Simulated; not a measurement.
# Iron, dhcp under RPBE: structure, energy and stiffness, part 2 of 2

Aim: take iron in the dhcp structure, relax it, solve it on a dense k-mesh, then scale the cell to 7 volumes from 88 to 112 % of the relaxed one and try a fit of the equation of state. The start is ferromagnetic. The k-meshes are 14×14×4 for the relaxation; 19×19×5 for the dense run; 16×16×4 for the volumes.

DFT, RPBE, plane waves (420 eV) with PAW, scalar-relativistic. The steps go on from the part before.

## Step 5: Volume × 0.92

File input.yaml:

```yaml
crystal:
  lattice:
    - [2.4879223724, 0.0, 0.0]
    - [-1.2439611862, 2.1546039772, 0.0]
    - [0.0, 0.0, 8.5269194297]
  atoms:
    - { symbol: Fe, position: [0.0, 0.0, 0.0], spin: 2.664 }
    - { symbol: Fe, position: [1.0, 1.0, 0.5], spin: 2.664 }
    - { symbol: Fe, position: [0.3333333333, 0.6666666667, 0.25], spin: 2.668 }
    - { symbol: Fe, position: [0.6666666667, 0.3333333333, 0.75], spin: 2.668 }
hamiltonian:
  xc: rpbe
  pseudopotentials:
    kind: paw
    paw:
      Fe: "pseudopotentials/Fe.paw"
basis:
  ecutwfc: 420
  fft_grid_basis: typed
kpoints:
  mp_grid: { grid: [16, 16, 4], shift: [0, 0, 0] }
magnetization:
  spin_polarized: true
scf:
  occupations: { method: fermi_dirac, width: 0.05 }
  lower_state_search: "off"
output:
  stress: true
```

Started as:

```
$ dft run input.yaml --threads 2 --pin off --max-ram 5120MiB --backend cpu --events-out ev --progress --plain --runs-dir out
```

Output, shortened:

```text
Warning: RAYON_NUM_THREADS=2 ignored (pool sized by the plan → 2); use --threads N
[...]
Pseudopotentials: kind: paw
Pseudopotential: Fe, paw, valence charge 16, recommended cutoff 420 eV (normal), <dir>
Functional definition: RPBE
[...]
Crystal: 4 atoms, lattice volume = 45.708 Å³
Basis set: ecut = 420 eV, 839 PW (Γ)
Bands: 45, of which v1, the nominal top of the filled ones, is band 32 counted from 1 (31 counted from 0)
Symmetry: 24 space group operations
Space group: P63/mmc (ITA 194), of the structure as read, at distance tolerance 3.6e-5 Å
Magnetic group: BNS 194.263 (UNI 1493), of the structure as read, at distance tolerance 3.6e-5 Å
k-points: 90 of 1024
[...]
Starting moments: Σ|m| = 10.664 μB on 4 of 4 sites
[...]
SCF iter  18: F=-17940.327570 eV  HF=-17940.327570 eV  |F-HF|=7.83e-9  |Δ(HF+E_count)|=   1.17e-8  Δρ=3.68e-6 (↑2.09e-6 ↓3.68e-6)  dr2=9.37e-9  dr2_m=3.06e-9  M=10.112 μB ∫|m|=10.475 μB  ethr=1.56e-10  ⟨swp⟩=3.3  Hψ=20809  notcnv=0
[...]
SCF converged after 18 iterations
Magnetization: 10.1115 μB (37.0558 up, 26.9442 down)
Absolute magnetization: 10.4750 μB (∫|ρ↑−ρ↓|, with the PAW one-centre terms)
Spin contamination: 0.1555 ħ² per cell (⟨S²⟩ above its minimum at these occupations)
Per-site moments (μB) at R_I (Å): [(2.552286716419375, 1.0262679786288016), (2.552286716419375, 1.0262679786288016), (2.5574166404190435, 1.0262679786288016), (2.5574166404190444, 1.0262679786288016)]
Free energy (F): -17940.327570 eV
[...]
E sigma→0 (E₀):  -17940.306727 eV
Entropy (-TS):   -0.041687 eV (-10.422 meV/atom)
Fermi energy:    18.695546 eV
[...]
--- Stress (GPa, compression-positive) ---
       16.152050       0.000000      -0.000000
        0.000000      16.152050       0.000000
       -0.000000       0.000000      15.015764
  P = ⅓ Tr σ = 15.7733 GPa (157.733 kbar)
```

Run time: 9.4 s. Hardware: 2 threads of Intel Xeon Platinum 8559C (Emerald Rapids), shared host; peak memory 0.54 GiB.

## Step 6: Volume × 0.96

Changes to input.yaml since step 5:

```diff
@@ -2,5 +2,5 @@
   lattice:
-    - [2.4879223724, 0.0, 0.0]
-    - [-1.2439611862, 2.1546039772, 0.0]
-    - [0.0, 0.0, 8.5269194297]
+    - [2.5234689232, 0.0, 0.0]
+    - [-1.2617344616, 2.1853881931, 0.0]
+    - [0.0, 0.0, 8.6487490243]
   atoms:
```

Started as:

```
$ dft run input.yaml --threads 2 --pin off --max-ram 5120MiB --backend cpu --events-out ev --progress --plain --runs-dir out
```

Output, shortened:

```text
Warning: RAYON_NUM_THREADS=2 ignored (pool sized by the plan → 2); use --threads N
[...]
[... 3 set-up lines as earlier in the session ...]
[...]
Crystal: 4 atoms, lattice volume = 47.696 Å³
Basis set: ecut = 420 eV, 935 PW (Γ)
Bands: 45, of which v1, the nominal top of the filled ones, is band 32 counted from 1 (31 counted from 0)
[... 2 set-up lines as earlier in the session ...]
Magnetic group: BNS 194.263 (UNI 1493), of the structure as read, at distance tolerance 3.6e-5 Å
k-points: 90 of 1024
[...]
Starting moments: Σ|m| = 10.664 μB on 4 of 4 sites
[...]
SCF iter  17: F=-17940.469789 eV  HF=-17940.469789 eV  |F-HF|=7.05e-9  |Δ(HF+E_count)|=   3.62e-9  Δρ=2.96e-6 (↑2.96e-6 ↓2.14e-6)  dr2=7.27e-9  dr2_m=3.49e-10  M=10.312 μB ∫|m|=10.732 μB  ethr=1.56e-10  ⟨swp⟩=3.1  Hψ=20558  notcnv=0
[...]
SCF converged after 17 iterations
Magnetization: 10.3115 μB (37.1558 up, 26.8442 down)
Absolute magnetization: 10.7322 μB (∫|ρ↑−ρ↓|, with the PAW one-centre terms)
Spin contamination: 0.1759 ħ² per cell (⟨S²⟩ above its minimum at these occupations)
Per-site moments (μB) at R_I (Å): [(2.613217856753919, 1.0409309308076724), (2.613217856753921, 1.0409309308076724), (2.617344415987304, 1.0409309308076724), (2.6173444159873043, 1.0409309308076724)]
Free energy (F): -17940.469789 eV
[...]
E sigma→0 (E₀):  -17940.451740 eV
Entropy (-TS):   -0.036097 eV (-9.024 meV/atom)
Fermi energy:    17.826773 eV
[...]
--- Stress (GPa, compression-positive) ---
        7.378494       0.000000       0.000000
        0.000000       7.378494       0.000000
        0.000000       0.000000       6.752638
  P = ⅓ Tr σ = 7.1699 GPa (71.699 kbar)
```

Wall time 9 s (2 threads of Intel Xeon Platinum 8559C (Emerald Rapids), shared host); peak memory 0.56 GiB.

## Step 7: Volume × 1.0

Changes to input.yaml since step 6:

```diff
@@ -2,5 +2,5 @@
   lattice:
-    - [2.5234689232, 0.0, 0.0]
-    - [-1.2617344616, 2.1853881931, 0.0]
-    - [0.0, 0.0, 8.6487490243]
+    - [2.5580412867, 0.0, 0.0]
+    - [-1.2790206434, 2.2153287382, 0.0]
+    - [0.0, 0.0, 8.7672397625]
   atoms:
```

Started as:

```
$ dft run input.yaml --threads 2 --pin off --max-ram 5120MiB --backend cpu --events-out ev --progress --plain --runs-dir out
```

Output, shortened:

```text
Warning: RAYON_NUM_THREADS=2 ignored (pool sized by the plan → 2); use --threads N
[...]
[... 3 set-up lines as earlier in the session ...]
[...]
Crystal: 4 atoms, lattice volume = 49.683 Å³
Basis set: ecut = 420 eV, 1007 PW (Γ)
Bands: 45, of which v1, the nominal top of the filled ones, is band 32 counted from 1 (31 counted from 0)
[... 2 set-up lines as earlier in the session ...]
Magnetic group: BNS 194.263 (UNI 1493), of the structure as read, at distance tolerance 3.7e-5 Å
k-points: 90 of 1024
[...]
Starting moments: Σ|m| = 10.664 μB on 4 of 4 sites
[...]
SCF converged after 16 iterations
an eigenvalue changed by more than its tolerance at an iteration that met the thresholds in force, so the SCF went on 1 time: the last check found none over its tolerance
Magnetization: 10.4170 μB (37.2085 up, 26.7915 down)
Absolute magnetization: 10.8990 μB (∫|ρ↑−ρ↓|, with the PAW one-centre terms)
Spin contamination: 0.1962 ħ² per cell (⟨S²⟩ above its minimum at these occupations)
Per-site moments (μB) at R_I (Å): [(2.6499807256688372, 1.0551920307609797), (2.6499807256688355, 1.0551920307609797), (2.65435693701171, 1.0551920307609797), (2.654356937011709, 1.0551920307609797)]
Free energy (F): -17940.511374 eV
[...]
E sigma→0 (E₀):  -17940.491597 eV
Entropy (-TS):   -0.039553 eV (-9.888 meV/atom)
Fermi energy:    17.023383 eV
[...]
--- Stress (GPa, compression-positive) ---
       -0.060588       0.000000      -0.000000
        0.000000      -0.060588       0.000000
       -0.000000       0.000000      -0.165062
  P = ⅓ Tr σ = -0.0954 GPa (-0.954 kbar)
```

Wall time 9.7 s (2 threads of Intel Xeon Platinum 8559C (Emerald Rapids), shared host); peak memory 0.56 GiB.

## Step 8: Volume × 1.04

Changes to input.yaml since step 7:

```diff
@@ -2,5 +2,5 @@
   lattice:
-    - [2.5580412867, 0.0, 0.0]
-    - [-1.2790206434, 2.2153287382, 0.0]
-    - [0.0, 0.0, 8.7672397625]
+    - [2.591703585, 0.0, 0.0]
+    - [-1.2958517925, 2.2444811437, 0.0]
+    - [0.0, 0.0, 8.8826114109]
   atoms:
```

Started as:

```
$ dft run input.yaml --threads 2 --pin off --max-ram 5120MiB --backend cpu --events-out ev --progress --plain --runs-dir out
```

Output, shortened:

```text
Warning: RAYON_NUM_THREADS=2 ignored (pool sized by the plan → 2); use --threads N
[...]
[... 3 set-up lines as earlier in the session ...]
[...]
Crystal: 4 atoms, lattice volume = 51.670 Å³
Basis set: ecut = 420 eV, 1043 PW (Γ)
Bands: 45, of which v1, the nominal top of the filled ones, is band 32 counted from 1 (31 counted from 0)
[... 2 set-up lines as earlier in the session ...]
Magnetic group: BNS 194.263 (UNI 1493), of the structure as read, at distance tolerance 3.7e-5 Å
k-points: 90 of 1024
[...]
Starting moments: Σ|m| = 10.664 μB on 4 of 4 sites
[...]
SCF converged after 15 iterations
an eigenvalue changed by more than its tolerance at an iteration that met the thresholds in force, so the SCF went on 1 time: the last check found none over its tolerance
Magnetization: 10.6402 μB (37.3201 up, 26.6799 down)
Absolute magnetization: 11.1600 μB (∫|ρ↑−ρ↓|, with the PAW one-centre terms)
Spin contamination: 0.2148 ħ² per cell (⟨S²⟩ above its minimum at these occupations)
Per-site moments (μB) at R_I (Å): [(2.7118003145841993, 1.0690777288150717), (2.7118003145841962, 1.0690777288150717), (2.7164959047436494, 1.0690777288150717), (2.7164959047436494, 1.0690777288150717)]
Free energy (F): -17940.476145 eV
[...]
E sigma→0 (E₀):  -17940.453905 eV
Entropy (-TS):   -0.044480 eV (-11.120 meV/atom)
Fermi energy:    16.280152 eV
[...]
--- Stress (GPa, compression-positive) ---
       -5.128557       0.000000       0.000000
        0.000000      -5.128557       0.000000
        0.000000       0.000000      -5.486643
  P = ⅓ Tr σ = -5.2479 GPa (-52.479 kbar)
```

It took 10 s on 2 threads of Intel Xeon Platinum 8559C (Emerald Rapids), shared host; peak memory 0.58 GiB.

## Step 9: Volume × 1.08

Changes to input.yaml since step 8:

```diff
@@ -2,5 +2,5 @@
   lattice:
-    - [2.591703585, 0.0, 0.0]
-    - [-1.2958517925, 2.2444811437, 0.0]
-    - [0.0, 0.0, 8.8826114109]
+    - [2.6245134425, 0.0, 0.0]
+    - [-1.3122567213, 2.2728953138, 0.0]
+    - [0.0, 0.0, 8.9950614675]
   atoms:
```

Started as:

```
$ dft run input.yaml --threads 2 --pin off --max-ram 5120MiB --backend cpu --events-out ev --progress --plain --runs-dir out
```

Output, shortened:

```text
Warning: RAYON_NUM_THREADS=2 ignored (pool sized by the plan → 2); use --threads N
[...]
[... 3 set-up lines as earlier in the session ...]
[...]
Crystal: 4 atoms, lattice volume = 53.658 Å³
Basis set: ecut = 420 eV, 1069 PW (Γ)
Bands: 45, of which v1, the nominal top of the filled ones, is band 32 counted from 1 (31 counted from 0)
[... 1 set-up line as earlier in the session ...]
Space group: P63/mmc (ITA 194), of the structure as read, at distance tolerance 3.8e-5 Å
Magnetic group: BNS 194.263 (UNI 1493), of the structure as read, at distance tolerance 3.8e-5 Å
k-points: 90 of 1024
[...]
Starting moments: Σ|m| = 10.664 μB on 4 of 4 sites
[...]
SCF converged after 15 iterations
an eigenvalue changed by more than its tolerance at an iteration that met the thresholds in force, so the SCF went on 1 time: the last check found none over its tolerance
Magnetization: 10.9378 μB (37.4689 up, 26.5311 down)
Absolute magnetization: 11.4815 μB (∫|ρ↑−ρ↓|, with the PAW one-centre terms)
Spin contamination: 0.2328 ħ² per cell (⟨S²⟩ above its minimum at these occupations)
Per-site moments (μB) at R_I (Å): [(2.790893124783537, 1.082611795036311), (2.790893124783536, 1.082611795036311), (2.7946019211282027, 1.082611795036311), (2.794601921128203, 1.082611795036311)]
Free energy (F): -17940.388002 eV
[...]
E sigma→0 (E₀):  -17940.365815 eV
Entropy (-TS):   -0.044374 eV (-11.094 meV/atom)
Fermi energy:    15.593635 eV
[...]
--- Stress (GPa, compression-positive) ---
       -8.408298      -0.000000      -0.000000
       -0.000000      -8.408298       0.000000
       -0.000000       0.000000      -9.809998
  P = ⅓ Tr σ = -8.8755 GPa (-88.755 kbar)
```

It took 10 s on 2 threads of Intel Xeon Platinum 8559C (Emerald Rapids), shared host; peak memory 0.58 GiB.

## Step 10: Volume × 1.12

Changes to input.yaml since step 9:

```diff
@@ -2,5 +2,5 @@
   lattice:
-    - [2.6245134425, 0.0, 0.0]
-    - [-1.3122567213, 2.2728953138, 0.0]
-    - [0.0, 0.0, 8.9950614675]
+    - [2.6565228587, 0.0, 0.0]
+    - [-1.3282614294, 2.3006162813, 0.0]
+    - [0.0, 0.0, 9.1047681512]
   atoms:
```

Started as:

```
$ dft run input.yaml --threads 2 --pin off --max-ram 5120MiB --backend cpu --events-out ev --progress --plain --runs-dir out
```

Output, shortened:

```text
Warning: RAYON_NUM_THREADS=2 ignored (pool sized by the plan → 2); use --threads N
[...]
[... 3 set-up lines as earlier in the session ...]
[...]
Crystal: 4 atoms, lattice volume = 55.645 Å³
Basis set: ecut = 420 eV, 1117 PW (Γ)
Bands: 45, of which v1, the nominal top of the filled ones, is band 32 counted from 1 (31 counted from 0)
[... 2 set-up lines as earlier in the session ...]
Magnetic group: BNS 194.263 (UNI 1493), of the structure as read, at distance tolerance 3.8e-5 Å
k-points: 90 of 1024
[...]
Starting moments: Σ|m| = 10.664 μB on 4 of 4 sites
[...]
SCF converged after 15 iterations
an eigenvalue changed by more than its tolerance at an iteration that met the thresholds in force, so the SCF went on 1 time: the last check found none over its tolerance
Magnetization: 11.1323 μB (37.5662 up, 26.4338 down)
Absolute magnetization: 11.7124 μB (∫|ρ↑−ρ↓|, with the PAW one-centre terms)
Spin contamination: 0.2511 ħ² per cell (⟨S²⟩ above its minimum at these occupations)
Per-site moments (μB) at R_I (Å): [(2.8458013442885988, 1.0958156791974936), (2.8458013442885997, 1.0958156791974936), (2.8480781895784806, 1.0958156791974936), (2.8480781895784815, 1.0958156791974936)]
Free energy (F): -17940.256894 eV
[...]
E sigma→0 (E₀):  -17940.234939 eV
Entropy (-TS):   -0.043911 eV (-10.978 meV/atom)
Fermi energy:    14.951947 eV
[...]
--- Stress (GPa, compression-positive) ---
      -11.675701      -0.000000       0.000000
        0.000000     -11.675701       0.000000
        0.000000       0.000000     -13.083429
  P = ⅓ Tr σ = -12.1449 GPa (-121.449 kbar)
```

Run time: 11 s. Hardware: 2 threads of Intel Xeon Platinum 8559C (Emerald Rapids), shared host; peak memory 0.58 GiB.

## Step 11: The equation of state

All volumes keep the relaxed shape and fractional coordinates.

| V (Å³/atom) | E − lowest (meV/atom) | P from the stress (GPa) | largest moment (μB) |
| --- | --- | --- | --- |
| 10.930 | 49.6 | 1.56 | 1.66 |
| 11.427 | 46.2 | 15.77 | 2.56 |
| 11.924 | 10.0 | 7.17 | 2.62 |
| 12.421 | 0.0 | -0.10 | 2.65 |
| 12.918 | 9.4 | -5.25 | 2.72 |
| 13.414 | 31.4 | -8.88 | 2.79 |
| 13.911 | 64.2 | -12.14 | 2.85 |

No single fit is made: the magnetic state changes along the curve.

## Step 12: Results

What follows sums up all 2 parts.

| quantity | value |
| --- | --- |
| space group (spins left aside) | P6_3/mmc (No. 194) |
| conventional cell | a = 2.558 Å, c = 8.767 Å (c/a = 3.427) |
| volume | 12.421 Å³/atom |
| shortest distance | 2.558 Å |
| gap on the mesh | none (levels filled in part) |
| magnetic state | ferromagnetic, up to 2.67 μB per atom |
| relative to bcc, ferromagnetic | +150 meV/atom |

The relaxation enlarged the cell by 5.5 % in volume. Against the reference form of iron (bcc, ferromagnetic, computed apart with the same settings) it stands 150 meV/atom higher. It ends ferromagnetic, with up to 2.67 μB per atom. No gap shows: it is a metal or semimetal at this level. The symmetry was held, so the structure may be unstable against distortions that break it.
